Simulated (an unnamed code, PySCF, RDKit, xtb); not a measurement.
**C4H9ClGaN: which of the isomers drawn lies lowest?**

A sample of isomers of C4H9ClGaN is drawn. Aim: find which of them has the lowest free energy at 298.15 K, then its properties. The sample is small against all isomers, and the most stable one of this formula need not be in it.

Plan: many cheap relaxations first (GFN2-xTB), then density-functional screening, relaxation at PBE0-D3(BJ)/def2-SVP, vibrations (at GFN2-xTB) and a final energy. The numbers are computed, not measured.

1 further run of the same task is left out (set aside as unsound or not needed).

## 1. Possible bonding patterns

Isomers were taken from a list of plausible structures; this is a sample, not all of them. That gives 8 candidates.

| label | SMILES | spin |
| --- | --- | --- |
| c163 | C=[CH][Ga@H-]([NH3+])/[CH]=C\Cl | singlet |
| c291 | CCC#[N+][GaH2-][CH2]Cl | singlet |
| c310 | CCCC#[N+][GaH2-][Cl] | singlet |
| c362 | CC#[N+][Ga@H-]([CH3])[CH2]Cl | singlet |
| c395 | CC#[N+][Ga@H-]([Cl])[CH2]C | singlet |
| c408 | C#[C][Ga@-]([NH3+])([Cl])[CH2]C | singlet |
| c663 | C=[CH][Ga-]([NH3+])([Cl])[CH]=C | singlet |
| c697 | C=CC[N](C)[GaH][Cl] | singlet |

Candidates are built by distance geometry, with a force field where one applies, in up to four conformers (letters a to d).

## 2. First filter: tight binding

All 18 starts are relaxed the same way. One of them, c163d (taken from a list of plausible isomers, embedded by distance geometry and UFF), in full:

Contents of start.xyz:

```xyz
16
c163d
C      2.163703     0.185322    -1.247727
C      1.065522    -0.453063    -0.777431
C     -1.420873    -0.994129     1.181637
C     -2.459036    -1.202172     0.391951
Cl    -2.585510    -0.378672    -1.182105
Ga     0.101014     0.178147     0.803662
N      1.337103     0.160051     2.270727
H      2.612645    -0.227163    -2.162318
H      2.565058     1.053270    -0.764636
H      0.658148    -1.346493    -1.293441
H     -0.397839     1.678102     0.588742
H      2.119541     0.859855     2.125441
H      0.805119     0.467896     3.158975
H      1.709538    -0.804592     2.404127
H     -1.378601    -1.500773     2.161708
H     -3.286537    -1.860566     0.691403
```

Started as:

```bash
xtb start.xyz --gfn 2 --opt
```

The program printed, cut to the lines that bear on the results:

```text
* xtb version 6.7.1
[...]
          :  # basis functions                  49          :
[...]
          :  # electrons                        40          :
[...]
          :  Hamiltonian                  GFN2-xTB          :
[...]
          :  net charge                          0          :
          :  unpaired electrons                  0          :
[...]
   *** convergence criteria satisfied after 16 iterations ***
[...]
   *** GEOMETRY OPTIMIZATION CONVERGED AFTER 15 ITERATIONS ***
[...]
   *** convergence criteria satisfied after 3 iterations ***
[...]
         ::                     SUMMARY                     ::
         :::::::::::::::::::::::::::::::::::::::::::::::::::::
         :: total energy             -21.738342058279 Eh    ::
         :: gradient norm              0.000870903326 Eh/a0 ::
         :: HOMO-LUMO gap              4.020542007146 eV    ::
         ::.................................................::
         :: SCC energy               -21.999831392098 Eh    ::
         :: -> isotropic ES            0.026080928491 Eh    ::
         :: -> anisotropic ES          0.004958652563 Eh    ::
         :: -> anisotropic XC          0.010895219573 Eh    ::
         :: -> dispersion             -0.012278134808 Eh    ::
         :: repulsion energy           0.261489333819 Eh    ::
         :: add. restraining           0.000000000000 Eh    ::
         :: total charge              -0.000000000000 e     ::
         :::::::::::::::::::::::::::::::::::::::::::::::::::::
[...]
        20        2.0000           -0.3674358              -9.9984 (HOMO)
        21                         -0.2196836              -5.9779 (LUMO)
[...]
          | TOTAL ENERGY              -21.738342058279 Eh   |
          | GRADIENT NORM               0.000870903326 Eh/α |
          | HOMO-LUMO GAP               4.020542007146 eV   |
           -------------------------------------------------
[...]
```

## 3. What the search left

18 of the 18 relaxations converged. 18 distinct structures remain:

| label | start | SMILES after | spin | energy (kcal/mol) | note |
| --- | --- | --- | --- | --- | --- |
| c697a | drawn | [CH2][CH][CH2][NH][CH3].[Cl][Ga] ‡ | singlet | -6.2 | fell apart |
| c697d | drawn | [CH2][CH][CH2][NH][CH3].[Cl][Ga] ‡ | singlet | -6.0 | fell apart |
| c697c | drawn | [CH2][CH][CH2][NH][CH3].[Cl][Ga] ‡ | singlet | -5.6 | fell apart |
| c697b | drawn | [CH2][CH][CH2][NH][CH3].[Cl][Ga] ‡ | singlet | -5.2 | fell apart |
| c310a | drawn | CCCC#[N+][GaH2-][Cl] | singlet | 0.0 |  |
| c395b | drawn | CC#[N+][Ga@H-]([Cl])[CH2]C | singlet | 13.2 |  |
| c395a | drawn | CC#[N+][Ga@H-]([Cl])[CH2]C | singlet | 13.6 |  |
| c395c | drawn | CC#[N+][Ga@H-]([Cl])[CH2]C | singlet | 13.8 |  |
| c408a | drawn | C#[C][Ga@-]([NH3+])([Cl])[CH2]C | singlet | 49.5 |  |
| c408b | drawn | C#[C][Ga@-]([NH3+])([Cl])[CH2]C | singlet | 50.0 |  |
| c663b | drawn | C=[CH][Ga-]([NH3+])([Cl])[CH]=C | singlet | 55.3 |  |
| c663a | drawn | C=[CH][Ga-]([NH3+])([Cl])[CH]=C | singlet | 55.7 |  |
| c291a | drawn | CCC#[N+][GaH2-][CH2]Cl | singlet | 55.8 |  |
| c362a | drawn | [CH3][C][N][GaH]1([CH3])[CH2][Cl]1 ‡ | singlet | 61.0 | bonds changed |
| c163d | drawn | [CH2][CH][GaH]1([NH3])[CH][CH][Cl]1 ‡ | singlet | 85.8 | bonds changed |
| c163b | drawn | [CH2][CH][GaH]1([NH3])[CH][CH][Cl]1 ‡ | singlet | 86.0 | bonds changed |
| c163a | drawn | C=[CH][Ga@H-]([NH3+])/[CH]=C\Cl | singlet | 91.2 |  |
| c163c | drawn | C=[CH][Ga@H-]([NH3+])/[CH]=C\Cl | singlet | 91.9 |  |

‡ marks the bonded skeleton alone, with all bonds drawn single: no Lewis structure was assigned that passes a check against the bond lengths.

## 4. Screening with a density functional

A choice of the minima (the low ones first, few conformers of a pattern, up to a cap) and the lowest that fell apart get a single point at r2SCAN-D4/def2-SVP on the tight-binding geometry, and one at HF/STO-3G for comparison. The lowest singlets are also tried as triplets at the same geometry (label ending in t). Within 30 kcal/mol but not screened, among others: c395c. The first, c310a:

Contents of input.yaml:

```yaml
crystal:
  periodic: [false, false, false]
  atoms:
    - {symbol: C, position_ang: [2.014212, 0.637992, -0.293778]}
    - {symbol: C, position_ang: [1.417320, -0.684421, 0.166912]}
    - {symbol: C, position_ang: [1.013705, -0.641922, 1.653773]}
    - {symbol: C, position_ang: [-0.018882, 0.319434, 1.857098]}
    - {symbol: Cl, position_ang: [-0.895445, 3.354885, -0.270007]}
    - {symbol: Ga, position_ang: [-2.049984, 2.667072, 1.329234]}
    - {symbol: "N", position_ang: [-0.854986, 1.095813, 1.989767]}
    - {symbol: H, position_ang: [2.885996, 0.898811, 0.303012]}
    - {symbol: H, position_ang: [2.322243, 0.564252, -1.333240]}
    - {symbol: H, position_ang: [1.284514, 1.441701, -0.213180]}
    - {symbol: H, position_ang: [2.145562, -1.487797, 0.042116]}
    - {symbol: H, position_ang: [0.539757, -0.923135, -0.436213]}
    - {symbol: H, position_ang: [0.649012, -1.619436, 1.982453]}
    - {symbol: H, position_ang: [1.874491, -0.364067, 2.269126]}
    - {symbol: H, position_ang: [-3.288510, 1.810046, 0.974246]}
    - {symbol: H, position_ang: [-2.051178, 3.513528, 2.618601]}
basis:
  gaussian:
    orbitals: def2-SVP
scf:
  lower_state_search: "off"
hamiltonian:
  xc: {name: r2SCAN}
  dispersion: d4
```

Started as:

```bash
dft run input.yaml --threads 4 --pin off --max-ram 7830MiB --events-out events.jsonl --progress --plain --runs-dir runs
```

The program printed, cut to the lines that bear on the results:

```text
Warning: RAYON_NUM_THREADS=4 ignored (pool sized by the plan → 4); use --threads N
Functional definition: r2SCAN
  name "r2SCAN"
[...]
1876 factors; their error is unknown
[...]
mean field -70667.35328613 eV, -2596.9773332128 hartree, gradient 2.1e-6 eV, S^2 0.000000; 0 other end points of the search recorded, 0 dependent functions left out
reference -70667.35330041 eV, -2596.9773337375 hartree; 44, 44 occupied and 121, 121 virtual orbitals, 1876 factors
Total energy: -70667.46381307 eV, -2596.9813950030 hartree
Checks for a lower state left out: stability, starts, cluster_reference, orbital_swaps, neighbouring_geometries, increment
```

Run time: 2.2 s. Hardware: 4 threads of Arm Neoverse V1, shared host; peak memory 0.24 GiB.

Relative energies in kcal/mol, each column from its lowest structure that stays in one piece:

| label | SMILES | spin | GFN2-xTB | HF/STO-3G | r2SCAN-D4/def2-SVP |
| --- | --- | --- | --- | --- | --- |
| c395a | CC#[N+][Ga@H-]([Cl])[CH2]C | singlet | 13.6 | 6.0 | 0.0 |
| c395b | CC#[N+][Ga@H-]([Cl])[CH2]C | singlet | 13.2 | 6.2 | 0.2 |
| c310a | CCCC#[N+][GaH2-][Cl] | singlet | 0.0 | 0.0 | 1.8 |
| c697a | [CH2][CH][CH2][NH][CH3].[Cl][Ga] ‡ | singlet | -6.2 | 60.3 | 5.1 |
| c408a | C#[C][Ga@-]([NH3+])([Cl])[CH2]C | singlet | 49.5 | 29.3 | 11.9 |
| c395at | CC#[N+][Ga@H-]([Cl])[CH2]C | triplet | – | – | 123.8 |
| c310at | CCCC#[N+][GaH2-][Cl] | triplet | – | – | 130.7 |

‡ marks the bonded skeleton alone, with all bonds drawn single: no Lewis structure was assigned that passes a check against the bond lengths.

Measured from c395a, GFN2-xTB misplaces c408a by 24 kcal/mol against r2SCAN-D4/def2-SVP, so minima dropped on its energies alone could hide the lowest isomer.

## 5. Third filter: density-functional geometries

3 candidates are relaxed at PBE0-D3(BJ)/def2-SVP (chosen among the lowest in one piece, one conformer a pattern). The first, c395a:

Contents of input.yaml:

```yaml
basis:
  gaussian: {orbitals: def2-SVP}
crystal:
  periodic: [false, false, false]
  atoms:
    - {symbol: C, position_ang: [1.017163, -3.370662, -2.055848]}
    - {symbol: C, position_ang: [0.771833, -2.420337, -1.024561]}
    - {symbol: C, position_ang: [1.721893, -0.605375, 2.614476]}
    - {symbol: C, position_ang: [3.085653, -1.296852, 2.508911]}
    - {symbol: Cl, position_ang: [2.588637, 0.763795, -0.582895]}
    - {symbol: Ga, position_ang: [1.128595, 0.165696, 0.817058]}
    - {symbol: "N", position_ang: [0.565549, -1.660051, -0.190628]}
    - {symbol: H, position_ang: [1.507778, -2.867123, -2.888901]}
    - {symbol: H, position_ang: [0.075146, -3.801445, -2.394573]}
    - {symbol: H, position_ang: [1.665525, -4.161056, -1.678370]}
    - {symbol: H, position_ang: [-0.265327, 0.822558, 0.560521]}
    - {symbol: H, position_ang: [0.971778, -1.321031, 2.970607]}
    - {symbol: H, position_ang: [1.777132, 0.179732, 3.378475]}
    - {symbol: H, position_ang: [3.404716, -1.696089, 3.472964]}
    - {symbol: H, position_ang: [3.045445, -2.120922, 1.793422]}
    - {symbol: H, position_ang: [3.845103, -0.593625, 2.163087]}
hamiltonian: {xc: {name: PBE0}, dispersion: d3bj}
scf: {lower_state_search: off}
relax: {f_tol: 0.006}
```

Started as:

```bash
dft run input.yaml --threads 4 --pin off --max-ram 7830MiB --events-out events.jsonl --progress --plain --runs-dir runs
```

The program printed, cut to the lines that bear on the results:

```text
Warning: RAYON_NUM_THREADS=4 ignored (pool sized by the plan → 4); use --threads N
[...]
Functional definition: PBE0
  name "PBE0"
[...]
1814 factors; integrals over basis functions are off by at most 2.8e-4 eV
[...]
mean field -70653.98935125 eV, -2596.4862176643 hartree, gradient 2.3e-6 eV, S^2 0.000000; 0 other end points of the search recorded, 0 dependent functions left out
[...]
Atom 12 at     1.871772     0.223161     3.309344 Å, force     0.000864     0.001593     0.001938 eV/Å
Atom 13 at     3.441983    -1.749969     3.309393 Å, force     0.000187    -0.000469     0.000480 eV/Å
Atom 14 at     2.879241    -2.221696     1.696266 Å, force    -0.000136    -0.001894    -0.001725 eV/Å
Atom 15 at     3.787822    -0.718837     1.901057 Å, force     0.001498     0.001278    -0.000795 eV/Å
Dipole moment:    -0.310546    -1.470011    -0.624365 e Å
Checks for a lower state left out: stability, starts, cluster_reference, orbital_swaps, neighbouring_geometries, increment
```

It took 65 s on 4 threads of Arm Neoverse V1, shared host; peak memory 0.48 GiB.

Energy change by step (eV): 0.0000, -0.1813, -0.2074, -0.2118, -0.2154, -0.2193, -0.2212, -0.2233, -0.2244, -0.2249, -0.2253, -0.2254, -0.2257, -0.2259, -0.2260, -0.2261, -0.2262, -0.2262, -0.2263, -0.2263.

After the run. Bond lengths: C1–C2 1.446 Å, C3–C4 1.524 Å, C3–Ga6 1.976 Å, Cl5–Ga6 2.211 Å, C2–N7 1.152 Å, Ga6–N7 2.155 Å, C1–H8 1.100 Å, C1–H9 1.099 Å, C1–H10 1.099 Å, Ga6–H11 1.568 Å, C3–H12 1.104 Å, C3–H13 1.104 Å, C4–H14 1.103 Å, C4–H15 1.103 Å, C4–H16 1.101 Å. Some angles: C1–C2–N7 179.2°, C4–C3–Ga6 114.1°, C3–Ga6–Cl5 112.3°, C3–Ga6–N7 99.7°, Cl5–Ga6–N7 94.0°, C2–N7–Ga6 167.8°, C2–C1–H8 109.3°, C2–C1–H9 110.0°, C2–C1–H10 109.9°, C3–C4–H14 112.4°.

## 6. After refinement

| label | spin | r2SCAN-D4/def2-SVP (kcal/mol) | PBE0-D3(BJ)/def2-SVP, relaxed (kcal/mol) | time |
| --- | --- | --- | --- | --- |
| c395a | singlet | 0.0 | 0.0 | 65 s |
| c310a | singlet | 1.8 | 1.5 | 71 s |
| c408a | singlet | 11.9 | 12.0 | 92 s |

c395a: Bond lengths: C1–C2 1.446 Å, C3–C4 1.524 Å, C3–Ga6 1.976 Å, Cl5–Ga6 2.211 Å, C2–N7 1.152 Å, Ga6–N7 2.155 Å, C1–H8 1.100 Å, C1–H9 1.099 Å, C1–H10 1.099 Å, Ga6–H11 1.568 Å, C3–H12 1.104 Å, C3–H13 1.104 Å, C4–H14 1.103 Å, C4–H15 1.103 Å, C4–H16 1.101 Å. Some angles: C1–C2–N7 179.2°, C4–C3–Ga6 114.1°, C3–Ga6–Cl5 112.3°, C3–Ga6–N7 99.7°, Cl5–Ga6–N7 94.0°, C2–N7–Ga6 167.8°, C2–C1–H8 109.3°, C2–C1–H9 110.0°, C2–C1–H10 109.9°, C3–C4–H14 112.4°.

c310a: Bond lengths: C1–C2 1.519 Å, C2–C3 1.536 Å, C3–C4 1.452 Å, Cl5–Ga6 2.217 Å, C4–N7 1.152 Å, Ga6–N7 2.122 Å, C1–H8 1.102 Å, C1–H9 1.099 Å, C1–H10 1.102 Å, C2–H11 1.102 Å, C2–H12 1.102 Å, C3–H13 1.102 Å, C3–H14 1.103 Å, Ga6–H15 1.565 Å, Ga6–H16 1.565 Å. Some angles: C1–C2–C3 113.5°, C2–C3–C4 111.7°, C3–C4–N7 176.3°, Cl5–Ga6–N7 93.2°, C4–N7–Ga6 160.7°, C1–C2–H11 110.9°, C1–C2–H12 110.3°, C3–C2–H11 106.7°, C3–C2–H12 108.7°, C2–C1–H8 111.4°.

c408a: Bond lengths: C1–C2 1.220 Å, C3–C4 1.526 Å, C2–Ga6 1.940 Å, C3–Ga6 1.968 Å, Cl5–Ga6 2.208 Å, Ga6–N7 2.120 Å, C1–H8 1.076 Å, N7–H9 1.022 Å, N7–H10 1.021 Å, N7–H11 1.020 Å, C3–H12 1.103 Å, C3–H13 1.103 Å, C4–H14 1.103 Å, C4–H15 1.102 Å, C4–H16 1.104 Å. Some angles: C1–C2–Ga6 177.4°, C4–C3–Ga6 113.7°, C2–Ga6–C3 122.1°, C2–Ga6–Cl5 113.5°, C2–Ga6–N7 97.6°, C3–Ga6–Cl5 116.8°, C3–Ga6–N7 105.6°, Cl5–Ga6–N7 94.0°, C2–C1–H8 179.1°, C3–C4–H14 112.4°.

## 7. Harmonic analysis of the finalists

The lowest few in one piece go on as finalists. In this search the thermal terms come from GFN2-xTB at its own nearest minimum. The first, c395a:

Contents of start.xyz:

```xyz
16
c395a
C      1.071024    -3.457567    -2.005684
C      0.914093    -2.385370    -1.047940
C      1.720732    -0.595237     2.583928
C      3.022046    -1.358182     2.367389
Cl     2.557248     1.144288    -0.312731
Ga     0.985618     0.230103     0.946223
N      0.799746    -1.522845    -0.293313
H      1.761979    -3.138421    -2.799342
H      0.098283    -3.707670    -2.452284
H      1.480824    -4.347357    -1.507077
H     -0.432130     0.869033     0.742606
H      0.946338    -1.246221     3.025912
H      1.871772     0.223161     3.309344
H      3.441983    -1.749969     3.309393
H      2.879241    -2.221696     1.696266
H      3.787822    -0.718837     1.901057
```

Started as:

```bash
xtb start.xyz --gfn 2 --ohess tight
```

The program printed, cut to the lines that bear on the results:

```text
[...]
         ::                     SUMMARY                     ::
         :::::::::::::::::::::::::::::::::::::::::::::::::::::
         :: total energy             -21.853552074476 Eh    ::
         :: gradient norm              0.000790658966 Eh/a0 ::
         :: HOMO-LUMO gap              2.697683992043 eV    ::
         ::.................................................::
         :: SCC energy               -22.139120021677 Eh    ::
         :: -> isotropic ES            0.031651121878 Eh    ::
         :: -> anisotropic ES          0.000533326695 Eh    ::
         :: -> anisotropic XC          0.020059424102 Eh    ::
         :: -> dispersion             -0.010789687591 Eh    ::
         :: repulsion energy           0.285567947201 Eh    ::
         :: add. restraining           0.000000000000 Eh    ::
         :: total charge              -0.000000000000 e     ::
         :::::::::::::::::::::::::::::::::::::::::::::::::::::
[...]
          | TOTAL ENERGY              -21.853552074503 Eh   |
          | TOTAL ENTHALPY            -21.726285676663 Eh   |
          | TOTAL FREE ENERGY         -21.777602605774 Eh   |
          | GRADIENT NORM               0.000790059301 Eh/α |
[...]
```

## 8. Thermal terms of the finalists

As xtb prints them, at 298.15 K, with its own treatment of low modes:

| label | SMILES | spin | lowest mode (cm⁻¹) | zero-point (kcal/mol) | G − E (kcal/mol) |
| --- | --- | --- | --- | --- | --- |
| c395a | CC#[N+][Ga@H-]([Cl])[CH2]C | singlet | 23i | 72.1 | 47.7 |
| c310a | CCCC#[N+][GaH2-][Cl] | singlet | 4i | 72.3 | 48.1 |
| c408a | C#[C][Ga@-]([NH3+])([Cl])[CH2]C | singlet | 31 | 73.4 | 48.2 |

c395a, c310a keep an imaginary mode, a small one that points to a nearly free motion; the harmonic terms are rough for it.

## 9. Energies at the top level

Single points at CCSD(T)/def2-SVP + MP2/def2-TZVPP - MP2/def2-SVP on the refined geometries decide the order.

c395a, CCSD(T)/def2-SVP:

Contents of input.yaml:

```yaml
crystal:
  periodic: [false, false, false]
  atoms:
    - {symbol: C, position_ang: [1.071024, -3.457567, -2.005684]}
    - {symbol: C, position_ang: [0.914093, -2.385370, -1.047940]}
    - {symbol: C, position_ang: [1.720732, -0.595237, 2.583928]}
    - {symbol: C, position_ang: [3.022046, -1.358182, 2.367389]}
    - {symbol: Cl, position_ang: [2.557248, 1.144288, -0.312731]}
    - {symbol: Ga, position_ang: [0.985618, 0.230103, 0.946223]}
    - {symbol: N, position_ang: [0.799746, -1.522845, -0.293313]}
    - {symbol: H, position_ang: [1.761979, -3.138421, -2.799342]}
    - {symbol: H, position_ang: [0.098283, -3.707670, -2.452284]}
    - {symbol: H, position_ang: [1.480824, -4.347357, -1.507077]}
    - {symbol: H, position_ang: [-0.432130, 0.869033, 0.742606]}
    - {symbol: H, position_ang: [0.946338, -1.246221, 3.025912]}
    - {symbol: H, position_ang: [1.871772, 0.223161, 3.309344]}
    - {symbol: H, position_ang: [3.441983, -1.749969, 3.309393]}
    - {symbol: H, position_ang: [2.879241, -2.221696, 1.696266]}
    - {symbol: H, position_ang: [3.787822, -0.718837, 1.901057]}
basis:
  gaussian:
    orbitals: def2-SVP
correlation:
  method: ccsd_t
  frozen_orbitals: {"N": 1, C: 1, Cl: 5, H: 0, Ga: 9}
```

Started as:

```bash
dft run input.yaml --threads 4 --pin off --max-ram 7830MiB --events-out events.jsonl --progress --plain --runs-dir runs
```

The program printed, cut to the lines that bear on the results:

```text
Warning: RAYON_NUM_THREADS=4 ignored (pool sized by the plan → 4); use --threads N
Functional definition: HF
  name "HF"
[...]
1676 factors; integrals over basis functions are off by at most 1.3e-3 eV
[...]
mean field -70570.81115957 eV, -2593.4294755003 hartree, gradient 3.0e-6 eV, S^2 0.000000; 0 other end points of the search recorded, 0 dependent functions left out
19 core orbitals not correlated: weight in the atoms' cores, before any rotation towards them, 1.000 or more for the frozen orbitals, at most 0.000 for the correlated occupied ones
reference -70570.81115957 eV, -2593.4294755003 hartree; 25, 25 occupied and 121, 121 virtual orbitals, 1676 factors
second order -29.02681282 eV of doubles, -0.00000000 eV of singles
cycle   1  -29.47254032 eV  change   -4.5e-1 eV  update   1.3e-1
[...]
cycle   9  -30.54995303 eV  change   -2.8e-5 eV  update   2.0e-5
perturbative correction -0.99926287 eV, -0.0367222330 hartree
Total energy: -70602.36037546 eV, -2594.5888877996 hartree
```

Run time: 59 s. Hardware: 4 threads of Arm Neoverse V1, shared host; peak memory 1.8 GiB.

## 10. c395a at MP2/def2-TZVPP

Contents of input.yaml:

```yaml
basis:
  gaussian:
    orbitals: def2-TZVPP
crystal:
  periodic: [false, false, false]
  atoms:
    - symbol: C
      position_ang: [1.071024, -3.457567, -2.005684]
    - symbol: C
      position_ang: [0.914093, -2.385370, -1.047940]
    - symbol: C
      position_ang: [1.720732, -0.595237, 2.583928]
    - symbol: C
      position_ang: [3.022046, -1.358182, 2.367389]
    - symbol: Cl
      position_ang: [2.557248, 1.144288, -0.312731]
    - symbol: Ga
      position_ang: [0.985618, 0.230103, 0.946223]
    - symbol: "N"
      position_ang: [0.799746, -1.522845, -0.293313]
    - symbol: H
      position_ang: [1.761979, -3.138421, -2.799342]
    - symbol: H
      position_ang: [0.098283, -3.707670, -2.452284]
    - symbol: H
      position_ang: [1.480824, -4.347357, -1.507077]
    - symbol: H
      position_ang: [-0.432130, 0.869033, 0.742606]
    - symbol: H
      position_ang: [0.946338, -1.246221, 3.025912]
    - symbol: H
      position_ang: [1.871772, 0.223161, 3.309344]
    - symbol: H
      position_ang: [3.441983, -1.749969, 3.309393]
    - symbol: H
      position_ang: [2.879241, -2.221696, 1.696266]
    - symbol: H
      position_ang: [3.787822, -0.718837, 1.901057]
correlation:
  method: mp2
  frozen_orbitals: {"N": 1, C: 1, Cl: 5, H: 0, Ga: 9}
```

Started as:

```bash
dft run input.yaml --threads 4 --pin off --max-ram 7830MiB --events-out events.jsonl --progress --plain --runs-dir runs
```

The program printed, cut to the lines that bear on the results:

```text
Warning: RAYON_NUM_THREADS=4 ignored (pool sized by the plan → 4); use --threads N
Functional definition: HF
  name "HF"
[...]
2202 factors; integrals over basis functions are off by at most 9.1e-4 eV
[...]
mean field -70588.27501084 eV, -2594.0712601969 hartree, gradient 1.4e-6 eV, S^2 0.000000; 0 other end points of the search recorded, 0 dependent functions left out
19 core orbitals not correlated: weight in the atoms' cores, before any rotation towards them, 1.000 or more for the frozen orbitals, at most 0.000 for the correlated occupied ones
reference -70588.27501084 eV, -2594.0712601969 hartree; 25, 25 occupied and 327, 327 virtual orbitals, 2202 factors
second order -35.26753550 eV of doubles, -0.00000000 eV of singles
Total energy: -70623.54254633 eV, -2595.3673182213 hartree
```

It took 13 s on 4 threads of Arm Neoverse V1, shared host; peak memory 1.4 GiB.

[end of part 1 of 2]
